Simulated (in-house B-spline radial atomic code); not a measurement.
# I⁸⁺: excited configurations

Wanted: excitation energies of I⁸⁺ as differences of total energies (ΔSCF).

Program: in-house B-spline radial atomic code version 1. Level of theory: Dirac-Hartree-Fock, average of configuration, Fermi nucleus, basis-set limit. These are calculated values, not measurements, unless marked.

### Step 1. The system

```
element       : iodine (Z = 53)
charge        : +8
electrons     : 45
configuration : [Kr] 4d9
Hamiltonian   : Dirac-Coulomb
nucleus       : Fermi, rms radius 4.750 fm
```

Outer shells as boxes (Hund's rule):

[Kr] 4d9
```
[Kr] core
4d [↑↓][↑↓][↑↓][↑↓][↑ ]
```

The boxes draw the filling by Hund's rule, which heavy ions in jj coupling don't follow; these runs average over all states of the configuration.

Input settings:

```ini
Z = 53
electrons = 45.0
configuration = [Kr] 4d9
hamiltonian = dirac
method = hf
spin_polarised = False
nucleus = fermi
rms_radius = 4.75
mass_number = 127
atomic_mass = 126.904472592
speed_of_light = 137.035999084
```

This reference run was done before. Its total energy is -7099.087985 hartree, and its levels are (the highest eight at most):

```
orbital  occupation  energy (eV)  <r> (bohr)
  3p3/2           4     -1022.87      0.3140
  3d3/2           4      -777.68      0.2856
  3d5/2           6      -765.66      0.2892
  4s1/2           2      -325.23      0.7352
  4p1/2           2      -273.32      0.7641
  4p3/2           4      -261.62      0.7881
  4d3/2         3.6      -176.75      0.8699
  4d5/2         5.4      -174.81      0.8792
```

### Step 2. [Ar] 3d9 4s2 4p6 4d9 8f1

Settings: those of step 1 with these lines changed.

```diff
@@ -2,3 +2,3 @@
 electrons = 45.0
-configuration = [Kr] 4d9
+configuration = [Ar] 3d9 4s2 4p6 4d9 8f1
 hamiltonian = dirac
```

Main fields of the result record, rounded:

```text
{
  "status": "converged",
  "iterations": 13,
  "energy [hartree]": {"total": -7072.04999557, "kinetic": 7498.8843625, "nuclear": -16932.2003108, "coulomb": 2531.52487044, "exact_exchange": -170.258917664},
  "breit [hartree]": {"gaunt": 6.009708, "retardation": -0.6191668, "frequency_dependence": -0.05868353},
  "qed [hartree]": {"self_energy": 4.10811, "uehling": -0.560831, "wichmann_kroll": 0.01284386},
  "recoil [hartree]": 0.02068131,
  "total_with_corrections [hartree]": -7063.13733408,
  "orbitals [hartree, bohr; first row names the columns]": [
    ["name", "occ", "eps", "<r>"],
    ["1s1/2", 2.0, -1232.9044, 0.027218],
    ["2s1/2", 2.0, -199.90333, 0.11653],
    ["2p1/2", 2.0, -187.47911, 0.098503],
    ["2p3/2", 4.0, -176.45114, 0.10413],
    ["3s1/2", 2.0, -46.714733, 0.31025],
    ["3p1/2", 2.0, -41.539464, 0.30067],
    ["3p3/2", 4.0, -39.373189, 0.31164],
    ["3d3/2", 3.6, -29.364516, 0.27474],
    ["3d5/2", 5.4, -28.92346, 0.27831],
    ["4s1/2", 2.0, -12.989985, 0.72104],
    ["4p1/2", 2.0, -11.055183, 0.7461],
    ["4p3/2", 4.0, -10.599842, 0.76889],
    ["4d3/2", 3.6, -8.64069, 0.84202],
    ["4d5/2", 5.4, -8.5523549, 0.8504],
    ["8f5/2", 0.42857, -0.72697688, 8.613],
    ["8f7/2", 0.57143, -0.72649541, 8.6189]
  ],
  "sum_r [bohr^k]": {"-1": 319.4796, "1": 28.11097, "2": 98.06162},
  "energy_minus_base [hartree]": 27.0379892,
  "energy_minus_base_with_corrections [hartree]": 27.0245396
}
```

Wall time 1.6 s (1 thread, shared host).

energy_minus_base is the energy less that of the reference run.

### Step 3. Run with [Ar] 3d9 4s2 4p6 4d9 5s1

Settings: those of step 2 with these lines changed.

```diff
@@ -2,3 +2,3 @@
 electrons = 45.0
-configuration = [Ar] 3d9 4s2 4p6 4d9 8f1
+configuration = [Ar] 3d9 4s2 4p6 4d9 5s1
 hamiltonian = dirac
```

Results of the run:

```text
{
  "status": "converged",
  "iterations": 13,
  "energy [hartree]": {"total": -7075.73984754, "kinetic": 7502.87365993, "nuclear": -16962.1520339, "coulomb": 2553.93669971, "exact_exchange": -170.39817332},
  "breit [hartree]": {"gaunt": 6.011734, "retardation": -0.6193408, "frequency_dependence": -0.05865278},
  "qed [hartree]": {"self_energy": 4.11022, "uehling": -0.5610992, "wichmann_kroll": 0.01284992},
  "recoil [hartree]": 0.02069246,
  "total_with_corrections [hartree]": -7066.82344406,
  "orbitals [hartree, bohr; first row names the columns]": [
    ["name", "occ", "eps", "<r>"],
    ["1s1/2", 2.0, -1232.3636, 0.027218],
    ["2s1/2", 2.0, -199.38048, 0.11653],
    ["2p1/2", 2.0, -186.95065, 0.098505],
    ["2p3/2", 4.0, -175.92327, 0.10413],
    ["3s1/2", 2.0, -46.206758, 0.31023],
    ["3p1/2", 2.0, -41.025516, 0.30071],
    ["3p3/2", 4.0, -38.859724, 0.31168],
    ["3d3/2", 3.6, -28.864088, 0.275],
    ["3d5/2", 5.4, -28.423682, 0.27858],
    ["4s1/2", 2.0, -12.510912, 0.72137],
    ["4p1/2", 2.0, -10.566408, 0.74763],
    ["4p3/2", 4.0, -10.112657, 0.77082],
    ["4d3/2", 3.6, -8.1406311, 0.84621],
    ["4d5/2", 5.4, -8.0524725, 0.85481],
    ["5s1/2", 1.0, -4.4217851, 1.5819]
  ],
  "sum_r [bohr^k]": {"-1": 320.0447, "1": 21.12952, "2": 17.15074},
  "energy_minus_base [hartree]": 23.3481372,
  "energy_minus_base_with_corrections [hartree]": 23.3384296
}
```

Run time: 1.2 s. Hardware: 1 thread, shared host.

### Step 4. [Ar] 3d9 4s2 4p6 4d9 5f1

Settings: those of step 3 with these lines changed.

```diff
@@ -2,3 +2,3 @@
 electrons = 45.0
-configuration = [Ar] 3d9 4s2 4p6 4d9 5s1
+configuration = [Ar] 3d9 4s2 4p6 4d9 5f1
 hamiltonian = dirac
```

Results of the run:

```text
{
  "status": "converged",
  "iterations": 13,
  "energy [hartree]": {"total": -7073.35619145, "kinetic": 7500.16984499, "nuclear": -16947.8924393, "coulomb": 2544.67631024, "exact_exchange": -170.30990737},
  "breit [hartree]": {"gaunt": 6.009279, "retardation": -0.6191114, "frequency_dependence": -0.05867854},
  "qed [hartree]": {"self_energy": 4.108057, "uehling": -0.5608262, "wichmann_kroll": 0.01284375},
  "recoil [hartree]": 0.02068494,
  "total_with_corrections [hartree]": -7064.44394328,
  "orbitals [hartree, bohr; first row names the columns]": [
    ["name", "occ", "eps", "<r>"],
    ["1s1/2", 2.0, -1232.6075, 0.027218],
    ["2s1/2", 2.0, -199.60205, 0.11653],
    ["2p1/2", 2.0, -187.17868, 0.098501],
    ["2p3/2", 4.0, -176.15041, 0.10413],
    ["3s1/2", 2.0, -46.407483, 0.31025],
    ["3p1/2", 2.0, -41.232618, 0.30068],
    ["3p3/2", 4.0, -39.066333, 0.31165],
    ["3d3/2", 3.6, -29.067165, 0.27484],
    ["3d5/2", 5.4, -28.626187, 0.27841],
    ["4s1/2", 2.0, -12.696762, 0.72174],
    ["4p1/2", 2.0, -10.763981, 0.74702],
    ["4p3/2", 4.0, -10.309951, 0.76992],
    ["4d3/2", 3.6, -8.3469901, 0.8439],
    ["4d5/2", 5.4, -8.2589301, 0.85234],
    ["5f5/2", 0.42857, -2.0356696, 2.6255],
    ["5f7/2", 0.57143, -2.0333006, 2.6295]
  ],
  "sum_r [bohr^k]": {"-1": 319.7757, "1": 22.14793, "2": 22.23119},
  "energy_minus_base [hartree]": 25.7317933,
  "energy_minus_base_with_corrections [hartree]": 25.7179304
}
```

Wall time 1.5 s (1 thread, shared host).

### Step 5. [Kr] 4d8 8f1

Settings: those of step 4 with these lines changed.

```diff
@@ -2,3 +2,3 @@
 electrons = 45.0
-configuration = [Ar] 3d9 4s2 4p6 4d9 5f1
+configuration = [Kr] 4d8 8f1
 hamiltonian = dirac
```

Results of the run:

```text
{
  "status": "converged",
  "iterations": 9,
  "energy [hartree]": {"total": -7093.41458478, "kinetic": 7519.70069689, "nuclear": -17009.8163466, "coulomb": 2569.90720593, "exact_exchange": -173.20614099},
  "breit [hartree]": {"gaunt": 6.026257, "retardation": -0.6206015, "frequency_dependence": -0.05854142},
  "qed [hartree]": {"self_energy": 4.105603, "uehling": -0.5605525, "wichmann_kroll": 0.01283747},
  "recoil [hartree]": 0.02067062,
  "total_with_corrections [hartree]": -7084.48891199,
  "orbitals [hartree, bohr; first row names the columns]": [
    ["name", "occ", "eps", "<r>"],
    ["1s1/2", 2.0, -1231.3942, 0.027218],
    ["2s1/2", 2.0, -198.39289, 0.11659],
    ["2p1/2", 2.0, -185.96095, 0.098555],
    ["2p3/2", 4.0, -174.93797, 0.10419],
    ["3s1/2", 2.0, -45.789091, 0.31198],
    ["3p1/2", 2.0, -40.613868, 0.30267],
    ["3p3/2", 4.0, -38.479038, 0.31381],
    ["3d3/2", 4.0, -29.469915, 0.28541],
    ["3d5/2", 6.0, -29.027454, 0.28897],
    ["4s1/2", 2.0, -12.720553, 0.73005],
    ["4p1/2", 2.0, -10.789243, 0.75718],
    ["4p3/2", 4.0, -10.350632, 0.78036],
    ["4d3/2", 3.2, -7.238571, 0.8532],
    ["4d5/2", 4.8, -7.165002, 0.86179],
    ["8f5/2", 0.42857, -0.72178437, 8.6767],
    ["8f7/2", 0.57143, -0.72134946, 8.6822]
  ],
  "sum_r [bohr^k]": {"-1": 320.944, "1": 27.90404, "2": 99.07447},
  "energy_minus_base [hartree]": 5.67339998,
  "energy_minus_base_with_corrections [hartree]": 5.6729617
}
```

Wall time 1.1 s (1 thread, shared host).

Radial density 4πr²n(r) and radial functions P(r) = rR(r):

```
r (bohr)      4πr²n    4d5/2    8f7/2
 0.00328      13.81   0.0001   0.0000
 0.00531      27.09   0.0003   0.0000
 0.00858      46.52   0.0012   0.0000
  0.0139      65.26   0.0045   0.0000
  0.0225      68.75   0.0164   0.0000
  0.0363      60.65   0.0542   0.0002
  0.0587      75.32   0.1573   0.0013
  0.0950      86.81   0.3707   0.0059
   0.154      62.90   0.6211   0.0228
   0.248      74.55   0.5300   0.0670
   0.402      34.05  -0.2696   0.1449
   0.650      26.49  -1.1299   0.1945
    1.05      12.74  -0.9543   0.0684
    1.70     0.7464  -0.2685  -0.2182
    2.75   0.005617  -0.0163   0.0585
    4.44   0.001972  -0.0001   0.0451
    7.18   0.002558   0.0000  -0.0513
    11.6     0.1105   0.0000   0.3327
    18.8  2.643e-05   0.0000   0.0052
    30.4  1.035e-12   0.0000   0.0000
```

On the record's full grid the radial density has clear maxima near r = 0.018, 0.075, 0.25, 0.65, 3.5, 5.7, 9.1 bohr.

X-ray form factor of the spherical density:

```
sinθ/λ (1/Å)  f (electrons)
           0         45.000
         0.1         43.064
         0.2         40.253
         0.3         36.351
         0.4         32.132
         0.6         24.872
         0.8         20.199
           1         17.297
         1.4         13.056
         1.8          9.551
         2.5          6.141
           4          3.892
           6          2.066
```

### Step 6. Configuration [Ar] 3d9 4s2 4p6 4d9 5p1

Settings: those of step 5 with these lines changed.

```diff
@@ -2,3 +2,3 @@
 electrons = 45.0
-configuration = [Kr] 4d8 8f1
+configuration = [Ar] 3d9 4s2 4p6 4d9 5p1
 hamiltonian = dirac
```

Results of the run:

```text
{
  "status": "converged",
  "iterations": 13,
  "energy [hartree]": {"total": -7075.13591774, "kinetic": 7502.06612872, "nuclear": -16958.8614265, "coulomb": 2552.02499579, "exact_exchange": -170.365615785},
  "breit [hartree]": {"gaunt": 6.01227, "retardation": -0.6195932, "frequency_dependence": -0.05873256},
  "qed [hartree]": {"self_energy": 4.108147, "uehling": -0.5608237, "wichmann_kroll": 0.01284372},
  "recoil [hartree]": 0.02068668,
  "total_with_corrections [hartree]": -7066.22111977,
  "orbitals [hartree, bohr; first row names the columns]": [
    ["name", "occ", "eps", "<r>"],
    ["1s1/2", 2.0, -1232.4052, 0.027218],
    ["2s1/2", 2.0, -199.42004, 0.11653],
    ["2p1/2", 2.0, -186.99408, 0.098505],
    ["2p3/2", 4.0, -175.96681, 0.10413],
    ["3s1/2", 2.0, -46.245731, 0.31028],
    ["3p1/2", 2.0, -41.070892, 0.30069],
    ["3p3/2", 4.0, -38.905097, 0.31166],
    ["3d3/2", 3.6, -28.905614, 0.27496],
    ["3d5/2", 5.4, -28.464861, 0.27853],
    ["4s1/2", 2.0, -12.543362, 0.72161],
    ["4p1/2", 2.0, -10.611103, 0.74695],
    ["4p3/2", 4.0, -10.15689, 0.76996],
    ["4d3/2", 3.6, -8.1855459, 0.84537],
    ["4d5/2", 5.4, -8.0974638, 0.85386],
    ["5p1/2", 0.33333, -3.875059, 1.705],
    ["5p3/2", 0.66667, -3.7861361, 1.7472]
  ],
  "sum_r [bohr^k]": {"-1": 319.9826, "1": 21.2678, "2": 17.68201},
  "energy_minus_base [hartree]": 23.952067,
  "energy_minus_base_with_corrections [hartree]": 23.9407539
}
```

It took 1.2 s on 1 thread, shared host.

### Step 7. Run with [Ar] 3d10 4s2 4p5 4d9 4f1

Settings: those of step 6 with these lines changed.

```diff
@@ -2,3 +2,3 @@
 electrons = 45.0
-configuration = [Ar] 3d9 4s2 4p6 4d9 5p1
+configuration = [Ar] 3d10 4s2 4p5 4d9 4f1
 hamiltonian = dirac
```

Results of the run:

```text
{
  "status": "converged",
  "iterations": 10,
  "energy [hartree]": {"total": -7092.78451112, "kinetic": 7518.52410522, "nuclear": -17034.6260212, "coulomb": 2596.14455259, "exact_exchange": -172.827147723},
  "breit [hartree]": {"gaunt": 6.015033, "retardation": -0.6188871, "frequency_dependence": -0.05826724},
  "qed [hartree]": {"self_energy": 4.104976, "uehling": -0.5605408, "wichmann_kroll": 0.01283708},
  "recoil [hartree]": 0.02066342,
  "total_with_corrections [hartree]": -7083.86869617,
  "orbitals [hartree, bohr; first row names the columns]": [
    ["name", "occ", "eps", "<r>"],
    ["1s1/2", 2.0, -1230.8996, 0.027217],
    ["2s1/2", 2.0, -197.81222, 0.11657],
    ["2p1/2", 2.0, -185.38916, 0.09855],
    ["2p3/2", 4.0, -174.3626, 0.10419],
    ["3s1/2", 2.0, -45.1621, 0.31196],
    ["3p1/2", 2.0, -39.98321, 0.30302],
    ["3p3/2", 4.0, -37.847798, 0.31421],
    ["3d3/2", 4.0, -28.858875, 0.28531],
    ["3d5/2", 6.0, -28.416023, 0.28888],
    ["4s1/2", 2.0, -12.028741, 0.73252],
    ["4p1/2", 1.6667, -10.200797, 0.76004],
    ["4p3/2", 3.3333, -9.7684438, 0.78358],
    ["4d3/2", 3.6, -6.6182817, 0.8632],
    ["4d5/2", 5.4, -6.5458512, 0.87213],
    ["4f5/2", 0.42857, -3.4093862, 1.162],
    ["4f7/2", 0.57143, -3.4062373, 1.1656]
  ],
  "sum_r [bohr^k]": {"-1": 321.4122, "1": 20.58753, "2": 16.04686},
  "energy_minus_base [hartree]": 6.30347364,
  "energy_minus_base_with_corrections [hartree]": 6.29317752
}
```

Wall time 1.2 s (1 thread, shared host).

### Step 8. Configuration [Ar] 3d9 4s2 4p6 4d9 8p1

Settings: those of step 7 with these lines changed.

```diff
@@ -2,3 +2,3 @@
 electrons = 45.0
-configuration = [Ar] 3d10 4s2 4p5 4d9 4f1
+configuration = [Ar] 3d9 4s2 4p6 4d9 8p1
 hamiltonian = dirac
```

Results of the run:

```text
{
  "status": "converged",
  "iterations": 13,
  "energy [hartree]": {"total": -7072.33464579, "kinetic": 7499.18547699, "nuclear": -16934.262486, "coulomb": 2533.00547438, "exact_exchange": -170.263111208},
  "breit [hartree]": {"gaunt": 6.010125, "retardation": -0.619234, "frequency_dependence": -0.05869095},
  "qed [hartree]": {"self_energy": 4.108124, "uehling": -0.5608309, "wichmann_kroll": 0.01284386},
  "recoil [hartree]": 0.02068208,
  "total_with_corrections [hartree]": -7063.42162597,
  "orbitals [hartree, bohr; first row names the columns]": [
    ["name", "occ", "eps", "<r>"],
    ["1s1/2", 2.0, -1232.8662, 0.027218],
    ["2s1/2", 2.0, -199.86803, 0.11653],
    ["2p1/2", 2.0, -187.4434, 0.098503],
    ["2p3/2", 4.0, -176.4156, 0.10413],
    ["3s1/2", 2.0, -46.682408, 0.31025],
    ["3p1/2", 2.0, -41.507105, 0.30067],
    ["3p3/2", 4.0, -39.340891, 0.31164],
    ["3d3/2", 3.6, -29.331358, 0.27474],
    ["3d5/2", 5.4, -28.890329, 0.27831],
    ["4s1/2", 2.0, -12.957438, 0.72099],
    ["4p1/2", 2.0, -11.02258, 0.74602],
    ["4p3/2", 4.0, -10.567159, 0.76882],
    ["4d3/2", 3.6, -8.6076065, 0.84199],
    ["4d5/2", 5.4, -8.519257, 0.85036],
    ["8p1/2", 0.33333, -1.0190617, 6.5525],
    ["8p3/2", 0.66667, -1.0074774, 6.6289]
  ],
  "sum_r [bohr^k]": {"-1": 319.5185, "1": 26.09721, "2": 62.83994},
  "energy_minus_base [hartree]": 26.753339,
  "energy_minus_base_with_corrections [hartree]": 26.7402477
}
```

Run time: 1.4 s. Hardware: 1 thread, shared host.

### Step 9. Configuration [Ar] 3d10 4s2 4p5 4d9 6d1

Settings: those of step 8 with these lines changed.

```diff
@@ -2,3 +2,3 @@
 electrons = 45.0
-configuration = [Ar] 3d9 4s2 4p6 4d9 8p1
+configuration = [Ar] 3d10 4s2 4p5 4d9 6d1
 hamiltonian = dirac
```

Results of the run:

```text
{
  "status": "converged",
  "iterations": 9,
  "energy [hartree]": {"total": -7091.18520285, "kinetic": 7516.9972723, "nuclear": -17010.2901863, "coulomb": 2574.65847909, "exact_exchange": -172.550767957},
  "breit [hartree]": {"gaunt": 6.017028, "retardation": -0.6191586, "frequency_dependence": -0.05828015},
  "qed [hartree]": {"self_energy": 4.105124, "uehling": -0.5605535, "wichmann_kroll": 0.01283737},
  "recoil [hartree]": 0.02067142,
  "total_with_corrections [hartree]": -7082.2675342,
  "orbitals [hartree, bohr; first row names the columns]": [
    ["name", "occ", "eps", "<r>"],
    ["1s1/2", 2.0, -1231.3611, 0.027217],
    ["2s1/2", 2.0, -198.29052, 0.11658],
    ["2p1/2", 2.0, -185.8638, 0.098556],
    ["2p3/2", 4.0, -174.83858, 0.10419],
    ["3s1/2", 2.0, -45.676001, 0.31199],
    ["3p1/2", 2.0, -40.495027, 0.30305],
    ["3p3/2", 4.0, -38.360523, 0.31424],
    ["3d3/2", 4.0, -29.366526, 0.28534],
    ["3d5/2", 6.0, -28.924145, 0.2889],
    ["4s1/2", 2.0, -12.513447, 0.72963],
    ["4p1/2", 1.6667, -10.676788, 0.75592],
    ["4p3/2", 3.3333, -10.239323, 0.77891],
    ["4d3/2", 3.6, -7.0625233, 0.85266],
    ["4d5/2", 5.4, -6.9884375, 0.86118],
    ["6d3/2", 0.4, -1.7860828, 3.5116],
    ["6d5/2", 0.6, -1.7792231, 3.5262]
  ],
  "sum_r [bohr^k]": {"-1": 320.953, "1": 22.81913, "2": 28.03307},
  "energy_minus_base [hartree]": 7.90278191,
  "energy_minus_base_with_corrections [hartree]": 7.89433949
}
```

Run time: 0.98 s. Hardware: 1 thread, shared host.

### Step 10. All configurations in order

| net move | configuration | energy above the reference (eV) | with Breit, QED, recoil (eV) | largest <r> (bohr) |
| --- | --- | --- | --- | --- |
| 4d → 8f | [Kr] 4d8 8f1 | 154.38 | 154.37 | 8.68 |
| 4p → 4f | [Ar] 3d10 4s2 4p5 4d9 4f1 | 171.53 | 171.25 | 1.17 |
| 4p → 6d | [Ar] 3d10 4s2 4p5 4d9 6d1 | 215.05 | 214.82 | 3.53 |
| 3d → 5s | [Ar] 3d9 4s2 4p6 4d9 5s1 | 635.34 | 635.07 | 1.58 |
| 3d → 5p | [Ar] 3d9 4s2 4p6 4d9 5p1 | 651.77 | 651.46 | 1.75 |
| 3d → 5f | [Ar] 3d9 4s2 4p6 4d9 5f1 | 700.20 | 699.82 | 2.63 |
| 3d → 8p | [Ar] 3d9 4s2 4p6 4d9 8p1 | 728.00 | 727.64 | 6.63 |
| 3d → 8f | [Ar] 3d9 4s2 4p6 4d9 8f1 | 735.74 | 735.38 | 8.62 |

Quantum defects of the promoted electron, δ = n − ζ/√(−2ε) with ζ = 9 and ε its orbital energy in hartree:

| promotion | δ |
| --- | --- |
| 4d → 8f | 0.508 |
| 4p → 6d | 1.233 |
| 3d → 5s | 1.974 |
| 3d → 5p | 1.742 |
| 3d → 5f | 0.538 |
| 3d → 8p | 1.672 |
| 3d → 8f | 0.535 |

What this shows: The energies run from 154.38 eV (4d → 8f) to 735.74 eV (3d → 8f). 6 of them lie more than 2 % above the ionisation threshold that Koopmans' theorem gives (174.81 eV), where such states can decay by emitting an electron. Two partly filled shells share a symmetry and can mix in the average, which may lower the energy, for: 4p → 6d; 3d → 5s; 3d → 5p; 3d → 5f; 3d → 8p; 3d → 8f. These are averages over configurations, without correlation, not spectroscopic levels.
